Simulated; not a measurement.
# Cl3F3Ta with multiplicity 2: two geometries relaxed, part 2 of 2

Are the two ends of the reaction (atom abstraction by a radical) separate minima, and which lies lower? Each is relaxed from a guess. Meant to form: F2–F7; to break: Ta1–F2. The start is a guess near the saddle point, from which both ends are pulled out.

UKS PBE/def2-SVP.

## 4. Pulling towards end B

Springs on the bonds that form and break draw the guess towards this end; the thresholds are loose.

input.yaml reads:

```yaml
crystal:
  periodic: [false, false, false]
  atoms:
    - { symbol: Ta, position_ang: [0.0, 0.0, 0.0] }
    - { symbol: F, position_ang: [2.18, 0.0, 0.0] }
    - { symbol: F, position_ang: [0.0, 0.0, 1.93] }
    - { symbol: Cl, position_ang: [0.0, 0.0, -2.47] }
    - { symbol: Cl, position_ang: [-1.235, 2.139, 0.0] }
    - { symbol: Cl, position_ang: [-1.235, -2.139, 0.0] }
    - { symbol: F, position_ang: [3.62, 0.0, 0.0] }
magnetization:
  spin_polarized: true
  initial_magnetization: 1
basis:
  gaussian: { orbitals: def2-SVP }
hamiltonian:
  xc: pbe
relax:
  f_tol: 0.15
  max_steps: 25
  restrain:
    - { distance: [1, 6], at: 1.14, k: 30.0 }
    - { distance: [0, 1], at: 3.13, k: 30.0 }
```

Command:

```bash
$ dft run input.yaml --threads 4 --pin off --max-ram 5120MiB --backend cpu --events-out ev --progress --plain --runs-dir out
```

What it wrote:

```text
Warning: RAYON_NUM_THREADS=4 ignored (pool sized by the plan → 4); use --threads N
The last accepted step is kept in <dir> (removed where the run ends without a failure and the disk answers)
Engine: dft, aarch64-unknown-linux-gnu
Functional definition: PBE
  parameter kappa = 0.804
  parameter beta = 0.06672455060314922
  exchange = pbe_x(kappa = kappa, mu = beta*pi^2/3)
  correlation = pbe_c(beta = beta)
1333 factors; their error is unknown
mean field evaluation 1: about -47225.1663 eV, gradient 4.0e1 eV
mean field evaluation 2: about -46771.9625 eV, gradient 2.6e2 eV
mean field evaluation 4: about -47225.5672 eV, gradient 4.0e1 eV
mean field evaluation 8: about -47232.2916 eV, gradient 2.1e0 eV
mean field evaluation 16: about -47232.2225 eV, gradient 8.8e-4 eV
mean field evaluation 32: about -47232.2225 eV, gradient 2.4e-5 eV
mean field evaluation 64: about -47229.4773 eV, gradient 6.0e0 eV
mean field -47232.22254480 eV, -1735.7521633712 hartree, gradient 3.8e-5 eV, S^2 0.753732; 5 other end points of the search recorded, 0 dependent functions left out
the calculation of the forces begins
reference -47232.22260628 eV, -1735.7521656305 hartree; 46, 45 occupied and 82, 83 virtual orbitals, 1333 factors
relax step   1: F+E_penalty+E_count = -47232.22254480 eV  Δ(F+E_penalty+E_count) = +0.000e0 eV  max|allowed force component| = 1.029e1 eV/Å  E_restraint = 14.88750000 eV  max|allowed force component, restraints' pulls added| = 2.942e1 eV/Å  Δτ_max = 0.0000 Å  (279 SCF iters, accepted)
  distance F 1 - F 6 = 1.4400 Å
  distance Ta 0 - F 1 = 2.1800 Å
these checks for a lower state are left out or cut short: starts, cluster_reference, orbital_swaps, neighbouring_geometries, increment
1333 factors; their error is unknown
mean field -47231.83698430 eV, -1735.7379942840 hartree, gradient 1.6e-5 eV, S^2 0.754680; 0 other end points of the search recorded, 0 dependent functions left out
the calculation of the forces begins
reference -47231.83704605 eV, -1735.7379965533 hartree; 46, 45 occupied and 82, 83 virtual orbitals, 1333 factors
relax step   2: F+E_penalty+E_count = -47231.83698430 eV  Δ(F+E_penalty+E_count) = +3.856e-1 eV  max|allowed force component| = 7.687e0 eV/Å  E_restraint = 6.97220286 eV  max|allowed force component, restraints' pulls added| = 1.950e1 eV/Å  Δτ_max = 0.1933 Å  (50 SCF iters, accepted)
  distance F 1 - F 6 = 1.3785 Å
  distance Ta 0 - F 1 = 2.4913 Å
these checks for a lower state are left out or cut short: starts, cluster_reference, orbital_swaps, neighbouring_geometries, increment
1333 factors; their error is unknown
mean field evaluation 96: about -47231.1098 eV, gradient 1.7e-5 eV
mean field -47231.10979032 eV, -1735.7112703983 hartree, gradient 1.7e-5 eV, S^2 0.753521; 0 other end points of the search recorded, 0 dependent functions left out
the calculation of the forces begins
reference -47231.10985183 eV, -1735.7112726587 hartree; 46, 45 occupied and 82, 83 virtual orbitals, 1333 factors
relax step   3: F+E_penalty+E_count = -47231.10979032 eV  Δ(F+E_penalty+E_count) = +7.272e-1 eV  max|allowed force component| = 8.784e0 eV/Å  E_restraint = 1.53004246 eV  max|allowed force component, restraints' pulls added| = 8.365e0 eV/Å  Δτ_max = 0.1950 Å  (48 SCF iters, accepted)
  distance F 1 - F 6 = 1.2721 Å
  distance Ta 0 - F 1 = 2.8392 Å
these checks for a lower state are left out or cut short: starts, cluster_reference, orbital_swaps, neighbouring_geometries, increment
1333 factors; their error is unknown
mean field -47231.75673112 eV, -1735.7350450341 hartree, gradient 2.5e-5 eV, S^2 0.752870; 0 other end points of the search recorded, 0 dependent functions left out
the calculation of the forces begins
reference -47231.75679101 eV, -1735.7350472350 hartree; 46, 45 occupied and 82, 83 virtual orbitals, 1333 factors
relax step   4: F+E_penalty+E_count = -47231.75673112 eV  Δ(F+E_penalty+E_count) = -6.469e-1 eV  max|allowed force component| = 4.773e0 eV/Å  E_restraint = 0.57142696 eV  max|allowed force component, restraints' pulls added| = 1.242e0 eV/Å  Δτ_max = 0.1945 Å  (46 SCF iters, accepted)
  distance F 1 - F 6 = 1.3351 Å
  distance Ta 0 - F 1 = 3.1366 Å
these checks for a lower state are left out or cut short: starts, cluster_reference, orbital_swaps, neighbouring_geometries, increment
1333 factors; their error is unknown
mean field -47231.75651694 eV, -1735.7350371632 hartree, gradient 2.5e-5 eV, S^2 0.752603; 0 other end points of the search recorded, 0 dependent functions left out
the calculation of the forces begins
reference -47231.75657670 eV, -1735.7350393594 hartree; 46, 45 occupied and 82, 83 virtual orbitals, 1333 factors
relax step   5: F+E_penalty+E_count = -47231.75651694 eV  Δ(F+E_penalty+E_count) = +2.142e-4 eV  max|allowed force component| = 5.332e0 eV/Å  E_restraint = 0.48865984 eV  max|allowed force component, restraints' pulls added| = 5.507e-1 eV/Å  Δτ_max = 0.1940 Å  (42 SCF iters, accepted)
  distance F 1 - F 6 = 1.3205 Å
  distance Ta 0 - F 1 = 3.1311 Å
these checks for a lower state are left out or cut short: starts, cluster_reference, orbital_swaps, neighbouring_geometries, increment
1333 factors; their error is unknown
mean field -47231.80607334 eV, -1735.7368583272 hartree, gradient 2.2e-5 eV, S^2 0.752561; 0 other end points of the search recorded, 0 dependent functions left out
the calculation of the forces begins
reference -47231.80613331 eV, -1735.7368605311 hartree; 46, 45 occupied and 82, 83 virtual orbitals, 1333 factors
relax step   6: F+E_penalty+E_count = -47231.80607334 eV  Δ(F+E_penalty+E_count) = -4.956e-2 eV  max|allowed force component| = 5.202e0 eV/Å  E_restraint = 0.52179156 eV  max|allowed force component, restraints' pulls added| = 4.464e-1 eV/Å  Δτ_max = 0.0811 Å  (43 SCF iters, accepted)
  distance F 1 - F 6 = 1.3265 Å
  distance Ta 0 - F 1 = 3.1282 Å
these checks for a lower state are left out or cut short: starts, cluster_reference, orbital_swaps, neighbouring_geometries, increment
1333 factors; their error is unknown
mean field evaluation 128: about -47231.7922 eV, gradient 1.5e-1 eV
mean field -47231.79241188 eV, -1735.7363562777 hartree, gradient 1.3e-5 eV, S^2 0.752516; 0 other end points of the search recorded, 0 dependent functions left out
the calculation of the forces begins
reference -47231.79247192 eV, -1735.7363584843 hartree; 46, 45 occupied and 82, 83 virtual orbitals, 1333 factors
relax step   7: F+E_penalty+E_count = -47231.79241188 eV  Δ(F+E_penalty+E_count) = +1.366e-2 eV  max|allowed force component| = 5.448e0 eV/Å  E_restraint = 0.50445629 eV  max|allowed force component, restraints' pulls added| = 2.181e-1 eV/Å  Δτ_max = 0.0395 Å  (37 SCF iters, accepted)
  distance F 1 - F 6 = 1.3232 Å
  distance Ta 0 - F 1 = 3.1229 Å
these checks for a lower state are left out or cut short: starts, cluster_reference, orbital_swaps, neighbouring_geometries, increment
1333 factors; their error is unknown
mean field -47231.78185604 eV, -1735.7359683577 hartree, gradient 2.2e-5 eV, S^2 0.752504; 0 other end points of the search recorded, 0 dependent functions left out
the calculation of the forces begins
reference -47231.78191611 eV, -1735.7359705652 hartree; 46, 45 occupied and 82, 83 virtual orbitals, 1333 factors
relax step   8: F+E_penalty+E_count = -47231.78185604 eV  Δ(F+E_penalty+E_count) = +1.056e-2 eV  max|allowed force component| = 5.494e0 eV/Å  E_restraint = 0.49314407 eV  max|allowed force component, restraints' pulls added| = 1.332e-2 eV/Å  Δτ_max = 0.0263 Å  (36 SCF iters, accepted)
  distance F 1 - F 6 = 1.3213 Å
  distance Ta 0 - F 1 = 3.1259 Å
1333 factors; their error is unknown
mean field evaluation 160: about -47231.7819 eV, gradient 1.2e-4 eV
mean field -47231.78185604 eV, -1735.7359683577 hartree, gradient 2.4e-5 eV, S^2 0.752504; 3 other end points of the search recorded, 0 dependent functions left out
the calculation of the forces begins
reference -47231.78191611 eV, -1735.7359705652 hartree; 46, 45 occupied and 82, 83 virtual orbitals, 1333 factors
Total energy: -47231.78191611 eV, -1735.7359705652 hartree
Atom 0 at    -0.525962    -0.000049    -0.051370 Å, force     0.113027     0.000506     0.009828 eV/Å
Atom 1 at     2.599628     0.000746    -0.097561 Å, force    -5.494341     0.004879    -0.909151 eV/Å
Atom 2 at     0.278951    -0.000028     1.645929 Å, force     0.004481    -0.000053     0.000526 eV/Å
Atom 3 at     0.164814    -0.000040    -2.253003 Å, force     0.001274    -0.000048    -0.010409 eV/Å
Atom 4 at    -1.544977     2.060228     0.046987 Å, force    -0.000195    -0.000503    -0.001141 eV/Å
Atom 5 at    -1.544983    -2.060324     0.047017 Å, force    -0.000130     0.000297    -0.001167 eV/Å
Atom 6 at     3.902529    -0.000533     0.122001 Å, force     5.375885    -0.005077     0.911514 eV/Å
Dipole moment:    -0.094181    -0.000024    -0.040882 e Å
```

It took 42 s on 4 threads of Arm Neoverse V2, shared host; peak memory 0.35 GiB.

Step by step:

```
step  energy from step 1 (eV)  largest force component (eV/Å)
   1                   0.0000                         10.2910
   2                   0.3856                          7.6867
   3                   1.1128                          8.7839
   4                   0.4658                          4.7735
   5                   0.4660                          5.3318
   6                   0.4165                          5.2016
   7                   0.4301                          5.4483
   8                   0.4407                          5.4943
```

Step 1 is the start. Energies and forces in the table leave out the springs, which the log lists apart; the run stops on the force with the springs' pull added.

After: Bond lengths: Ta1–F3 1.878 Å, Ta1–Cl4 2.307 Å, Ta1–Cl5 2.301 Å, Ta1–Cl6 2.301 Å, F2–F7 1.321 Å. Angles: F3–Ta1–Cl4 137.2°, F3–Ta1–Cl5 98.7°, F3–Ta1–Cl6 98.7°, Cl4–Ta1–Cl5 100.0°, Cl4–Ta1–Cl6 100.0°, Cl5–Ta1–Cl6 127.2°.

Pairs that crossed the distance rule for bonds on the way: came closer F2–F7; moved apart Ta1–F2.

## 5. Relaxing end B

It starts where the restrained run ended.

input.yaml reads:

```yaml
crystal:
  periodic: [false, false, false]
  atoms:
    - { symbol: Ta, position_ang: [-0.525962, -4.9e-05, -0.05137] }
    - { symbol: F, position_ang: [2.599628, 0.000746, -0.097561] }
    - { symbol: F, position_ang: [0.278951, -2.8e-05, 1.645929] }
    - { symbol: Cl, position_ang: [0.164814, -4.0e-05, -2.253003] }
    - { symbol: Cl, position_ang: [-1.544977, 2.060228, 0.046987] }
    - { symbol: Cl, position_ang: [-1.544983, -2.060324, 0.047017] }
    - { symbol: F, position_ang: [3.902529, -0.000533, 0.122001] }
magnetization:
  spin_polarized: true
  initial_magnetization: 1
basis:
  gaussian: { orbitals: def2-SVP }
hamiltonian:
  xc: pbe
relax:
  f_tol: 0.03
  max_steps: 50
```

Command:

```bash
$ dft run input.yaml --threads 4 --pin off --max-ram 5120MiB --backend cpu --events-out ev --progress --plain --runs-dir out
```

What it wrote, cut to the lines that bear on the results:

```text
Warning: RAYON_NUM_THREADS=4 ignored (pool sized by the plan → 4); use --threads N
[...]
Functional definition: PBE
[...]
1333 factors; their error is unknown
[...]
mean field -47231.78188534 eV, -1735.7359694346 hartree, gradient 5.2e-5 eV, S^2 0.752504; 2 other end points of the search recorded, 0 dependent functions left out
[...]
reference -47231.78194541 eV, -1735.7359716421 hartree; 46, 45 occupied and 82, 83 virtual orbitals, 1333 factors
relax step   1: F+E_penalty+E_count = -47231.78188534 eV  Δ(F+E_penalty+E_count) = +0.000e0 eV  max|allowed force component| = 5.494e0 eV/Å  Δτ_max = 0.0000 Å  (72 SCF iters, accepted)
[...]
relax step   4: F+E_penalty+E_count = -47233.89672051 eV  Δ(F+E_penalty+E_count) = -1.171e0 eV  max|allowed force component| = 5.232e0 eV/Å  Δτ_max = 0.1942 Å  (51 SCF iters, accepted)
[...]
mean field -47235.61425491 eV, -1735.8768064188 hartree, gradient 1.4e-5 eV, S^2 0.751058; 9 other end points of the search recorded, 0 dependent functions left out
[...]
reference -47235.61431746 eV, -1735.8768087175 hartree; 46, 45 occupied and 82, 83 virtual orbitals, 1333 factors
Total energy: -47235.61431746 eV, -1735.8768087175 hartree
Atom 0 at     0.053638    -0.016731    -0.183209 Å, force    -0.004564    -0.016348    -0.001413 eV/Å
Atom 1 at     1.879920    -0.069323    -0.675439 Å, force     0.002877    -0.002259    -0.002573 eV/Å
Atom 2 at     0.641074    -0.051825     1.610226 Å, force     0.000441    -0.000136     0.004001 eV/Å
Atom 3 at    -0.369828     0.001695    -2.492847 Å, force     0.001591     0.002202     0.000502 eV/Å
Atom 4 at    -1.082363     1.940817     0.168124 Å, force     0.005550     0.003402     0.002364 eV/Å
Atom 5 at    -1.184360    -1.916189     0.145481 Å, force    -0.005652     0.002934    -0.002272 eV/Å
Atom 6 at     3.391920     0.111556     0.887664 Å, force    -0.000244     0.010205    -0.000609 eV/Å
Dipole moment:    -0.393645    -0.000731    -0.055856 e Å
```

Run time: 76 s. Hardware: 4 threads of Arm Neoverse V2, shared host; peak memory 0.29 GiB.

The steps of the relaxation:

```
step  energy from step 1 (eV)  largest force component (eV/Å)
   1                   0.0000                          5.4944
   2                  -0.3981                          4.4029
   3                  -0.9439                          4.3005
   4                  -2.1148                          5.2318
   5                  -3.3688                          1.4091
   6                  -3.5529                          2.8564
   7                  -3.7440                          0.4530
   8                  -3.7558                          0.2079
   9                  -3.7724                          0.1903
  10                  -3.7923                          0.2024
  11                  -3.8171                          0.1521
  12                  -3.8291                          0.1347
  13                  -3.8312                          0.0379
  14                  -3.8320                          0.0091
  15                  -3.8324                          0.0163
```

Step 1 is the start.

After: Bond lengths: Ta1–F2 1.892 Å, Ta1–F3 1.888 Å, Ta1–Cl4 2.348 Å, Ta1–Cl5 2.290 Å, Ta1–Cl6 2.291 Å. Angles: F2–Ta1–F3 86.9°, F2–Ta1–Cl4 85.3°, F2–Ta1–Cl5 122.8°, F2–Ta1–Cl6 122.4°, F3–Ta1–Cl4 172.2°, F3–Ta1–Cl5 91.4°, F3–Ta1–Cl6 90.9°, Cl4–Ta1–Cl5 93.1°, Cl4–Ta1–Cl6 92.9°, Cl5–Ta1–Cl6 114.7°.

Pairs that crossed the distance rule for bonds on the way: came closer Ta1–F2; moved apart F2–F7.

## 6. Results

What follows sums up all 2 parts.

| quantity | value |
| --- | --- |
| end A | 13 moves, 0.102 eV lower |
| end B | 14 moves, 3.832 eV lower |
| largest difference between the ends | 0.11 Å |
| end B relative to end A | -0.001 eV |

**Reading.** The two relaxations end at one structure, within 0.11 Å: no second minimum was found from this start, which doesn't rule one out.
